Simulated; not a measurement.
**CH7FOSi3: molecular dynamics**

The plan is to follow the molecule's vibrations and see whether its bonds hold. The start is relaxed first. Runs: 176 steps of 1 fs at constant energy, with velocities drawn for 1000 K; 250 steps of 0.5 fs under a Nosé-Hoover thermostat, set from 500 K to 10 K by a schedule. SMILES of the start: F[SiH]1[SiH2]CO[SiH2]1.

Method: RKS B3LYP-D4/STO-3G.

## (1) The starting structure

Bond lengths: F1–Si2 1.589 Å, Si2–Si3 2.301 Å, Si3–C4 1.946 Å, C4–O5 1.458 Å, Si2–Si6 2.359 Å, O5–Si6 1.675 Å, Si2–H7 1.476 Å, Si3–H8 1.499 Å, Si3–H9 1.541 Å, C4–H10 1.053 Å, C4–H11 1.040 Å, Si6–H12 1.483 Å, Si6–H13 1.506 Å. Angles (14 of 25 angles, heavy atoms first): F1–Si2–Si3 110.1°, F1–Si2–Si6 114.5°, Si3–Si2–Si6 88.7°, Si2–Si3–C4 101.9°, Si3–C4–O5 111.8°, C4–O5–Si6 120.2°, Si2–Si6–O5 105.2°, F1–Si2–H7 114.1°, Si3–Si2–H7 112.9°, Si6–Si2–H7 113.9°, Si2–Si3–H8 115.4°, Si2–Si3–H9 112.1°, C4–Si3–H8 108.2°, C4–Si3–H9 108.3°.

Coordinates:

```xyz
13

F    -2.4989   -1.1000    1.0249
Si   -1.5464   -0.6691   -0.1724
Si    0.6049   -1.3771    0.2351
C     1.6170    0.2709    0.0157
O     0.8336    1.4422    0.3913
Si   -0.7760    1.5580   -0.0587
H    -2.0392   -1.0643   -1.5064
H     1.1430   -2.3881   -0.7326
H     0.7892   -1.8676    1.6848
H     1.8440    0.3727   -1.0078
H     2.4591    0.2353    0.6253
H    -1.5211    2.3647    0.9381
H    -0.8888    2.1878   -1.4224
```

## (2) Relaxing the start

input.yaml

```yaml
crystal:
  periodic: [false, false, false]
  atoms:
    - { symbol: F, position_ang: [-2.4989, -1.1, 1.0249] }
    - { symbol: Si, position_ang: [-1.5464, -0.6691, -0.1724] }
    - { symbol: Si, position_ang: [0.6049, -1.3771, 0.2351] }
    - { symbol: C, position_ang: [1.617, 0.2709, 0.0157] }
    - { symbol: O, position_ang: [0.8336, 1.4422, 0.3913] }
    - { symbol: Si, position_ang: [-0.776, 1.558, -0.0587] }
    - { symbol: H, position_ang: [-2.0392, -1.0643, -1.5064] }
    - { symbol: H, position_ang: [1.143, -2.3881, -0.7326] }
    - { symbol: H, position_ang: [0.7892, -1.8676, 1.6848] }
    - { symbol: H, position_ang: [1.844, 0.3727, -1.0078] }
    - { symbol: H, position_ang: [2.4591, 0.2353, 0.6253] }
    - { symbol: H, position_ang: [-1.5211, 2.3647, 0.9381] }
    - { symbol: H, position_ang: [-0.8888, 2.1878, -1.4224] }
basis:
  gaussian: { orbitals: STO-3G }
hamiltonian:
  xc: b3lyp
  dispersion: d4
relax:
  f_tol: 0.02
  max_steps: 40
output:
  orbitals: {}
```

On the command line:

```
dft run input.yaml --threads 1 --pin off --max-ram 2048MiB --backend cpu --events-out ev --progress --plain --runs-dir out
```

Standard output, cut to the lines that bear on the results:

```text
Warning: RAYON_NUM_THREADS=1 ignored (pool sized by the plan → 1); use --threads N
[...]
Functional definition: B3LYP
[...]
675 factors; integrals over basis functions are off by at most 1.1e-5 eV
[...]
mean field -29193.95667763 eV, -1072.8581195285 hartree, gradient 4.2e-5 eV, S^2 0.000000; 0 other end points of the search recorded, 0 dependent functions left out
[...]
reference -29193.95688446 eV, -1072.8581271291 hartree; 36, 36 occupied and 13, 13 virtual orbitals, 675 factors
relax step   1: F+E_penalty+E_count = -29194.57299556 eV  Δ(F+E_penalty+E_count) = +0.000e0 eV  max|allowed force component| = 4.691e0 eV/Å  Δτ_max = 0.0000 Å  (22 SCF iters, accepted)
[...]
relax step   6: F+E_penalty+E_count = -29195.35186622 eV  Δ(F+E_penalty+E_count) = -5.858e-3 eV  max|allowed force component| = 5.966e-2 eV/Å  Δτ_max = 0.0767 Å  (24 SCF iters, accepted)
[...]
relax step   7: F+E_penalty+E_count = -29195.35255126 eV  Δ(F+E_penalty+E_count) = -6.850e-4 eV  max|allowed force component| = 1.235e-2 eV/Å  Δτ_max = 0.0165 Å  (19 SCF iters, accepted)
675 factors; integrals over basis functions are off by at most 1.2e-5 eV
[...]
mean field -29194.73418816 eV, -1072.8866925135 hartree, gradient 2.1e-5 eV, S^2 0.000000; 1 other end points of the search recorded, 0 dependent functions left out
[...]
reference -29194.73439202 eV, -1072.8867000052 hartree; 36, 36 occupied and 13, 13 virtual orbitals, 675 factors
Total energy: -29195.35275512 eV, -1072.9094244300 hartree
Atom 0 at    -2.579346    -1.061073     1.072470 Å, force     0.001701    -0.000603    -0.008048 eV/Å
Atom 1 at    -1.485954    -0.655958    -0.106582 Å, force    -0.007728     0.002695     0.003794 eV/Å
Atom 2 at     0.623255    -1.412130     0.217625 Å, force     0.006734     0.005614     0.001569 eV/Å
Atom 3 at     1.534196     0.279431     0.061936 Å, force     0.003020    -0.012349    -0.011475 eV/Å
Atom 4 at     0.790490     1.445940     0.580664 Å, force    -0.005312     0.002140     0.004661 eV/Å
Atom 5 at    -0.813246     1.523065    -0.093214 Å, force     0.004712    -0.002688    -0.001291 eV/Å
Atom 6 at    -2.038787    -1.066798    -1.387463 Å, force     0.006451     0.001572     0.006208 eV/Å
Atom 7 at     1.124957    -2.326811    -0.784697 Å, force    -0.005635     0.002510    -0.000526 eV/Å
Atom 8 at     0.863334    -1.985977     1.523023 Å, force    -0.000965    -0.001403    -0.002639 eV/Å
Atom 9 at     1.817493     0.431946    -1.005878 Å, force    -0.001334     0.000234     0.003844 eV/Å
Atom 10 at     2.487782     0.259590     0.626536 Å, force    -0.002072     0.006701     0.002395 eV/Å
Atom 11 at    -1.533182     2.455353     0.747358 Å, force     0.002074     0.002741     0.000982 eV/Å
Atom 12 at    -0.770591     2.078823    -1.436877 Å, force    -0.001645    -0.007165     0.000527 eV/Å
Dipole moment:    -0.096628    -0.195757    -0.211864 e Å
```

Run time: 36 s. Hardware: 1 thread of Arm Neoverse V1, shared host; peak memory 0.16 GiB.

Relaxation path:

| step | energy from step 1 (eV) | largest force component (eV/Å) |
| --- | --- | --- |
| 1 | 0.0000 | 4.6910 |
| 2 | -0.5563 | 1.4032 |
| 3 | -0.7370 | 0.6783 |
| 4 | -0.7620 | 0.3009 |
| 5 | -0.7730 | 0.2121 |
| 6 | -0.7789 | 0.0597 |
| 7 | -0.7796 | 0.0123 |

Step 1 is the start.

After: Bond lengths: F1–Si2 1.658 Å, Si2–Si3 2.264 Å, Si3–C4 1.928 Å, C4–O5 1.477 Å, Si2–Si6 2.281 Å, O5–Si6 1.741 Å, Si2–H7 1.454 Å, Si3–H8 1.447 Å, Si3–H9 1.446 Å, C4–H10 1.115 Å, C4–H11 1.108 Å, Si6–H12 1.447 Å, Si6–H13 1.455 Å. Angles (14 of 25 angles, heavy atoms first): F1–Si2–Si3 115.5°, F1–Si2–Si6 115.1°, Si3–Si2–Si6 92.5°, Si2–Si3–C4 97.8°, Si3–C4–O5 115.3°, C4–O5–Si6 111.3°, Si2–Si6–O5 103.4°, F1–Si2–H7 107.9°, Si3–Si2–H7 112.7°, Si6–Si2–H7 112.8°, Si2–Si3–H8 115.8°, Si2–Si3–H9 114.6°, C4–Si3–H8 109.6°, C4–Si3–H9 110.0°.

## (3) Run 1

176 steps of 1 fs at constant energy, with velocities drawn for 1000 K, from the relaxed start.

input.yaml

```yaml
crystal:
  periodic: [false, false, false]
  atoms:
    - { symbol: F, position_ang: [-2.579346, -1.061073, 1.07247] }
    - { symbol: Si, position_ang: [-1.485954, -0.655958, -0.106582] }
    - { symbol: Si, position_ang: [0.623255, -1.41213, 0.217625] }
    - { symbol: C, position_ang: [1.534196, 0.279431, 0.061936] }
    - { symbol: O, position_ang: [0.79049, 1.44594, 0.580664] }
    - { symbol: Si, position_ang: [-0.813246, 1.523065, -0.093214] }
    - { symbol: H, position_ang: [-2.038787, -1.066798, -1.387463] }
    - { symbol: H, position_ang: [1.124957, -2.326811, -0.784697] }
    - { symbol: H, position_ang: [0.863334, -1.985977, 1.523023] }
    - { symbol: H, position_ang: [1.817493, 0.431946, -1.005878] }
    - { symbol: H, position_ang: [2.487782, 0.25959, 0.626536] }
    - { symbol: H, position_ang: [-1.533182, 2.455353, 0.747358] }
    - { symbol: H, position_ang: [-0.770591, 2.078823, -1.436877] }
basis:
  gaussian: { orbitals: STO-3G }
hamiltonian:
  xc: b3lyp
  dispersion: d4
md:
  timestep: 1.0
  n_steps: 176
  ensemble: nve
  temperature: 1000.0
  initial_velocities: maxwell_boltzmann
  seed: 590507
```

On the command line:

```
dft run input.yaml --threads 1 --pin off --max-ram 2048MiB --backend cpu --events-out ev --progress --plain --runs-dir out
```

Standard output, cut to the lines that bear on the results:

```text
Warning: RAYON_NUM_THREADS=1 ignored (pool sized by the plan → 1); use --threads N
[...]
[... 1 set-up line as earlier in the session ...]
[...]
674 factors; integrals over basis functions are off by at most 1.0e-5 eV
[...]
mean field -29194.73417485 eV, -1072.8866920243 hartree, gradient 5.3e-5 eV, S^2 0.000000; 0 other end points of the search recorded, 0 dependent functions left out
[...]
reference -29194.73437814 eV, -1072.8866994951 hartree; 36, 36 occupied and 13, 13 virtual orbitals, 674 factors
md step     0: t =     0.00 fs  T =  1000.0 K  F+E_penalty+E_count = -29195.35253793 eV  E_kin = 1.421860 eV  conserved = -29193.93067794 eV  (22 SCF iters)
[...]
md step    21: t =    21.00 fs  T =   446.6 K  F+E_penalty+E_count = -29194.54835776 eV  E_kin = 0.635009 eV  conserved = -29193.91334869 eV  (27 SCF iters, 5 dispersion substeps)
[...]
md step    42: t =    42.00 fs  T =   379.0 K  F+E_penalty+E_count = -29194.44531082 eV  E_kin = 0.538889 eV  conserved = -29193.90642191 eV  (26 SCF iters, 5 dispersion substeps)
[...]
md step    63: t =    63.00 fs  T =   559.3 K  F+E_penalty+E_count = -29194.71031365 eV  E_kin = 0.795281 eV  conserved = -29193.91503262 eV  (25 SCF iters, 5 dispersion substeps)
[...]
md step    84: t =    84.00 fs  T =   553.4 K  F+E_penalty+E_count = -29194.71077546 eV  E_kin = 0.786868 eV  conserved = -29193.92390704 eV  (26 SCF iters, 5 dispersion substeps)
md step    85: t =    85.00 fs  T =   550.4 K  F+E_penalty+E_count = -29194.70250422 eV  E_kin = 0.782602 eV  conserved = -29193.91990184 eV  (26 SCF iters, 5 dispersion substeps)
md step    86: t =    86.00 fs  T =   516.9 K  F+E_penalty+E_count = -29194.65153174 eV  E_kin = 0.734977 eV  conserved = -29193.91655453 eV  (26 SCF iters, 5 dispersion substeps)
```

## (4) More of the same log: dynamics from the start

The log, continued, cut to the lines that bear on the results:

```text
md step    87: t =    87.00 fs  T =   487.2 K  F+E_penalty+E_count = -29194.60727801 eV  E_kin = 0.692751 eV  conserved = -29193.91452715 eV  (26 SCF iters, 5 dispersion substeps)
[...]
md step   109: t =   109.00 fs  T =   421.9 K  F+E_penalty+E_count = -29194.51909183 eV  E_kin = 0.599829 eV  conserved = -29193.91926328 eV  (26 SCF iters, 5 dispersion substeps)
[...]
md step   131: t =   131.00 fs  T =   437.8 K  F+E_penalty+E_count = -29194.54853448 eV  E_kin = 0.622467 eV  conserved = -29193.92606744 eV  (27 SCF iters, 5 dispersion substeps)
[...]
md step   153: t =   153.00 fs  T =   472.3 K  F+E_penalty+E_count = -29194.58534590 eV  E_kin = 0.671547 eV  conserved = -29193.91379879 eV  (26 SCF iters, 5 dispersion substeps)
[...]
Atom 3 at     1.530114     0.235338     0.047867 Å, force    -0.390957     0.674427     0.051980 eV/Å
Atom 4 at     0.929629     1.604180     0.316145 Å, force    -1.710649    -1.160680    -0.192428 eV/Å
Atom 5 at    -0.841752     1.569847     0.013072 Å, force     0.362232    -0.085926    -0.388348 eV/Å
Atom 6 at    -1.810205    -1.071540    -1.415422 Å, force     0.062817     0.516148     0.900410 eV/Å
Atom 7 at     1.022227    -2.383818    -0.794804 Å, force     0.094982     0.079154     0.496405 eV/Å
Atom 8 at     0.932951    -1.830310     1.596760 Å, force     0.178891    -0.638779     0.302955 eV/Å
Atom 9 at     2.024386     0.303714    -0.942145 Å, force     0.242313    -0.203486     0.062078 eV/Å
Atom 10 at     2.275171     0.171431     0.836973 Å, force     1.203552     0.112972     0.108791 eV/Å
Atom 11 at    -1.557838     2.444435     0.958508 Å, force     0.479360    -0.276528    -0.296728 eV/Å
Atom 12 at    -1.112538     2.081855    -1.345036 Å, force     0.177353     0.029808     0.553098 eV/Å
Dipole moment:    -0.075208    -0.253466    -0.016477 e Å
```

Run time: 12 min. Hardware: 1 thread of Arm Neoverse V1, shared host; peak memory 0.14 GiB.

## (5) Frames and traces

The trajectory, every 9 steps (energies from step 0):

| time (fs) | T (K) | potential energy change (meV/atom) | total energy change (meV/atom) |
| --- | --- | --- | --- |
| 0.0 | 1000 | 0.0 | 0.00 |
| 9.0 | 305 | 77.7 | 1.64 |
| 18.0 | 580 | 46.3 | 0.35 |
| 27.0 | 512 | 53.8 | 0.52 |
| 36.0 | 356 | 71.7 | 1.31 |
| 45.0 | 578 | 46.6 | 0.38 |
| 54.0 | 424 | 64.1 | 1.16 |
| 63.0 | 559 | 49.4 | 1.20 |
| 72.0 | 603 | 44.3 | 0.86 |
| 81.0 | 372 | 70.4 | 1.74 |
| 90.0 | 591 | 45.8 | 1.08 |
| 99.0 | 477 | 58.3 | 1.11 |
| 108.0 | 346 | 73.2 | 1.67 |
| 117.0 | 607 | 43.6 | 0.62 |
| 126.0 | 302 | 77.8 | 1.41 |
| 135.0 | 492 | 56.4 | 0.75 |
| 144.0 | 473 | 57.9 | 0.27 |
| 153.0 | 472 | 59.0 | 1.30 |
| 162.0 | 626 | 41.2 | 0.30 |
| 171.0 | 439 | 62.1 | 0.79 |
| 176.0 | 637 | 40.2 | 0.55 |

time (fs), T (K) and a bar:
```
      0.0       1000 ##############################
      8.0        354 
     15.0        439 ####
     23.0        433 ####
     31.0        431 ####
     38.0        496 #######
     46.0        531 ########
     54.0        424 ###
     61.0        462 #####
     69.0        542 #########
     77.0        544 #########
     84.0        553 #########
     92.0        672 ###############
     99.0        477 ######
    107.0        362 
    115.0        474 ######
    122.0        490 ######
    130.0        395 ##
    138.0        554 #########
    145.0        367 #
    153.0        472 ######
    161.0        551 #########
    168.0        410 ###
    176.0        637 #############
```

Maxima of the velocity power spectrum (cm⁻¹, relative height; resolution about 380 cm⁻¹): 760 (100), 1280 (37), 2560 (78).

## (6) Positions and forces

Extended XYZ, with forces in eV/Å:

```xyz
13
time_fs=22.0 T=405 dE=0.8657
F    -2.737   -1.015    1.043    0.823    0.127   -0.188
Si   -1.525   -0.697   -0.073   -0.547   -0.957   -1.985
Si    0.702   -1.378    0.221   -0.919    0.409    0.469
C     1.514    0.378   -0.054   -0.225   -1.354    0.104
O     0.809    1.421    0.696   -0.044    0.520    0.568
Si   -0.738    1.464   -0.091   -0.921    0.361   -1.257
H    -2.217   -1.215   -1.458    1.512    1.007    2.330
H     1.105   -2.244   -0.857    0.282   -0.311    0.091
H     1.016   -1.884    1.567    0.026    0.006   -0.679
H     1.331    0.614   -1.094    0.502   -0.187   -1.509
H     2.621    0.390    0.073   -0.377    0.245    0.538
H    -1.598    2.391    0.555   -0.175    0.575    0.578
H    -0.588    1.978   -1.491    0.062   -0.440    0.940
13
time_fs=44.0 T=542 dE=0.6564
F    -2.753   -0.963    0.979    0.181   -0.465    0.166
Si   -1.456   -0.723   -0.019   -0.024    1.272    0.715
Si    0.675   -1.355    0.213    0.727   -0.467   -0.178
C     1.529    0.353   -0.137   -1.040   -1.150    1.655
O     0.789    1.357    0.660    0.471    0.499    0.384
Si   -0.803    1.478   -0.054    0.686   -0.122   -0.752
H    -1.776   -1.122   -1.324   -0.688   -0.401   -1.208
H     1.176   -2.355   -0.710   -0.265   -0.035   -0.069
H     1.164   -1.771    1.523   -0.236    0.220   -0.219
H     1.689    0.751   -1.133    0.058   -0.410   -1.247
H     2.508    0.098    0.290    0.596    1.140    0.363
H    -1.469    2.610    0.541   -0.165   -0.101    0.308
H    -0.541    1.838   -1.446   -0.300    0.020    0.082
13
time_fs=66.0 T=695 dE=0.4379
F    -2.701   -0.998    0.977    0.246   -0.119    0.411
Si   -1.445   -0.642   -0.045    0.184   -0.598    0.017
Si    0.708   -1.417    0.238   -1.502   -0.756    0.103
C     1.565    0.265   -0.011   -1.205    0.389   -1.609
O     0.769    1.414    0.526    1.792   -0.046    0.388
Si   -0.848    1.507   -0.055   -0.557   -0.154    1.876
H    -1.953   -1.033   -1.313   -0.134   -0.271   -0.901
H     1.042   -2.486   -0.688    0.183    0.455   -0.217
H     0.857   -2.049    1.515    0.322    0.209    0.502
H     1.642    0.398   -1.123    0.079   -0.160    0.164
H     2.612    0.266    0.307    0.244    0.499    0.861
H    -1.513    2.240    1.039    0.280   -0.043   -0.706
H    -1.026    2.188   -1.281    0.068    0.594   -0.886
13
time_fs=88.0 T=484 dE=0.7513
F    -2.579   -1.064    1.021   -0.066   -0.029   -0.341
Si   -1.477   -0.663   -0.155   -0.573   -0.422   -1.686
Si    0.625   -1.498    0.299    0.499    2.103   -1.300
C     1.525    0.249    0.048    0.877   -0.718   -0.714
O     0.867    1.526    0.394   -0.931   -0.058    0.060
Si   -0.870    1.585    0.009    0.643   -0.806   -0.176
H    -2.038   -1.093   -1.628    0.998    0.682    2.702
H     1.215   -2.255   -0.789   -0.200   -0.309    0.252
H     1.155   -1.927    1.557   -0.409   -0.511    0.445
H     1.943    0.253   -1.018   -0.827    0.270    0.663
H     2.476    0.236    0.638   -0.438    0.085    0.163
H    -1.619    2.284    1.067    0.502   -0.139   -0.320
H    -1.029    2.350   -1.229   -0.075   -0.147    0.252
13
time_fs=110.0 T=500 dE=0.7182
F    -2.484   -1.145    1.030   -0.360   -0.058   -0.012
Si   -1.464   -0.659   -0.179   -0.533    0.750    0.301
Si    0.548   -1.407    0.281   -0.340   -0.200    0.471
C     1.507    0.255    0.116    3.108   -1.433    0.839
O     0.885    1.527    0.289   -1.197    0.528   -0.393
Si   -0.844    1.542    0.043    0.302    0.781   -1.741
H    -2.024   -1.003   -1.450   -0.327    0.068   -0.503
H     1.101   -2.439   -0.564    0.145   -0.015    0.132
H     0.173   -1.895    1.606    1.055   -0.024   -0.022
H     2.066    0.086   -0.860   -0.657    0.789    0.146
H     2.377    0.321    0.856   -0.749   -0.604   -0.562
H    -1.238    2.422    1.089   -0.627    0.101    0.721
H    -1.117    2.365   -1.178    0.179   -0.682    0.623
13
time_fs=132.0 T=404 dE=0.8562
F    -2.479   -1.229    1.025   -0.726    0.240    0.108
Si   -1.556   -0.575   -0.179    2.041   -0.436    2.501
Si    0.544   -1.359    0.296    0.996   -0.724    0.753
C     1.651    0.186    0.141   -0.526    1.107    0.582
O     0.896    1.498    0.261    0.172    0.027   -0.461
Si   -0.835    1.519    0.016    0.014   -0.194   -0.269
H    -2.058   -0.899   -1.403   -0.928   -0.814   -2.359
H     1.077   -2.483   -0.446    0.007    0.185   -0.336
H     0.896   -1.717    1.675   -0.912   -0.113   -0.254
H     2.286    0.099   -0.773   -0.317    0.674   -0.139
H     2.379    0.324    0.993   -0.362   -0.775   -0.531
H    -1.600    2.000    1.128    0.344    0.637    0.595
H    -1.213    2.357   -1.096    0.198    0.186   -0.189
13
time_fs=154.0 T=505 dE=0.7208
F    -2.604   -1.246    1.016    0.592    0.583   -0.693
Si   -1.520   -0.647   -0.134   -1.209   -0.137   -1.539
Si    0.589   -1.383    0.297   -0.249   -0.532   -0.249
C     1.602    0.243    0.133   -0.795    0.226   -0.001
O     0.883    1.525    0.246    0.902   -0.429    0.009
Si   -0.808    1.578    0.016   -0.341   -0.181    1.407
H    -2.167   -0.967   -1.571    1.200    0.511    2.376
H     1.172   -2.304   -0.653   -0.111   -0.010   -0.079
H     0.540   -2.098    1.551    0.302    0.263    0.276
H     2.048    0.107   -0.882    0.220    0.482    0.114
H     2.420    0.377    0.860    0.416   -0.572    0.031
H    -1.154    2.432    1.200   -0.362   -0.638   -0.940
H    -0.941    2.359   -1.165   -0.565    0.435   -0.714
13
time_fs=176.0 T=637 dE=0.5228
F    -2.677   -1.167    0.926   -0.539   -0.162    0.693
Si   -1.450   -0.651   -0.019    0.015    0.061   -1.779
Si    0.611   -1.458    0.257   -0.176    1.054   -0.512
C     1.530    0.235    0.048   -0.391    0.674    0.052
O     0.930    1.604    0.316   -1.711   -1.161   -0.192
Si   -0.842    1.570    0.013    0.362   -0.086   -0.388
H    -1.810   -1.071   -1.415    0.063    0.516    0.900
H     1.022   -2.384   -0.795    0.095    0.079    0.496
H     0.933   -1.830    1.597    0.179   -0.639    0.303
H     2.024    0.304   -0.942    0.242   -0.203    0.062
H     2.275    0.171    0.837    1.204    0.113    0.109
H    -1.558    2.444    0.959    0.479   -0.277   -0.297
H    -1.113    2.082   -1.345    0.177    0.030    0.553
```

On run 1: The temperature starts at 1000 K and averages 476 K in the second half, where it ranges from 246 to 672 K. About half is expected from a start at a minimum: kinetic energy passes into potential energy until both shares match. The total energy strays from its start by at most 1.95 meV/atom, 3.6 % of the mean kinetic energy, fair for a step of 1 fs. The bonds all hold.

## (7) Run 2

250 steps of 0.5 fs under a Nosé-Hoover thermostat, set from 500 K to 10 K by a schedule, from the relaxed start.

Edit input.yaml of step 3 so:

```diff
@@ -22,7 +22,11 @@
 md:
-  timestep: 1.0
-  n_steps: 176
-  ensemble: nve
-  temperature: 1000.0
+  timestep: 0.5
+  n_steps: 250
+  ensemble: nvt_nose_hoover
+  temperature: 500.0
   initial_velocities: maxwell_boltzmann
-  seed: 590507
+  seed: 773836
+  nose_hoover: { tau: 100.0, chain_length: 1 }
+  temperature_schedule:
+    - { n_steps: 62, end_temperature: 500.0 }
+    - { n_steps: 188, end_temperature: 10.0 }
```

On the command line:

```
dft run input.yaml --threads 1 --pin off --max-ram 2048MiB --backend cpu --events-out ev --progress --plain --runs-dir out
```

Standard output, cut to the lines that bear on the results:

```text
Warning: RAYON_NUM_THREADS=1 ignored (pool sized by the plan → 1); use --threads N
[...]
[... 1 set-up line as earlier in the session ...]
[...]
674 factors; integrals over basis functions are off by at most 1.0e-5 eV
[...]
mean field -29194.73417485 eV, -1072.8866920243 hartree, gradient 5.3e-5 eV, S^2 0.000000; 0 other end points of the search recorded, 0 dependent functions left out
[...]
reference -29194.73437814 eV, -1072.8866994951 hartree; 36, 36 occupied and 13, 13 virtual orbitals, 674 factors
md step     0: t =     0.00 fs  T =   500.0 K (target 500.0 K)  F+E_penalty+E_count = -29195.35253793 eV  E_kin = 0.710930 eV  conserved = -29194.64160793 eV  (22 SCF iters)
[...]
md step    16: t =     8.00 fs  T =   190.8 K (target 500.0 K)  F+E_penalty+E_count = -29194.91069621 eV  E_kin = 0.271345 eV  conserved = -29194.63988508 eV  (24 SCF iters, 3 dispersion substeps)
[...]
md step    32: t =    16.00 fs  T =   193.3 K (target 500.0 K)  F+E_penalty+E_count = -29194.91193757 eV  E_kin = 0.274792 eV  conserved = -29194.63981975 eV  (21 SCF iters, 3 dispersion substeps)
[...]
md step    48: t =    24.00 fs  T =   279.8 K (target 500.0 K)  F+E_penalty+E_count = -29195.02968247 eV  E_kin = 0.397820 eV  conserved = -29194.64041054 eV  (26 SCF iters, 3 dispersion substeps)
[...]
md step    63: t =    31.50 fs  T =   281.9 K (target 498.7 K)  F+E_penalty+E_count = -29195.02578791 eV  E_kin = 0.400887 eV  conserved = -29194.64075128 eV  (26 SCF iters, 3 dispersion substeps)
md step    64: t =    32.00 fs  T =   279.7 K (target 496.1 K)  F+E_penalty+E_count = -29195.02182041 eV  E_kin = 0.397627 eV  conserved = -29194.64064509 eV  (26 SCF iters, 3 dispersion substeps)
```

(Part 1 of 2 ends here.)
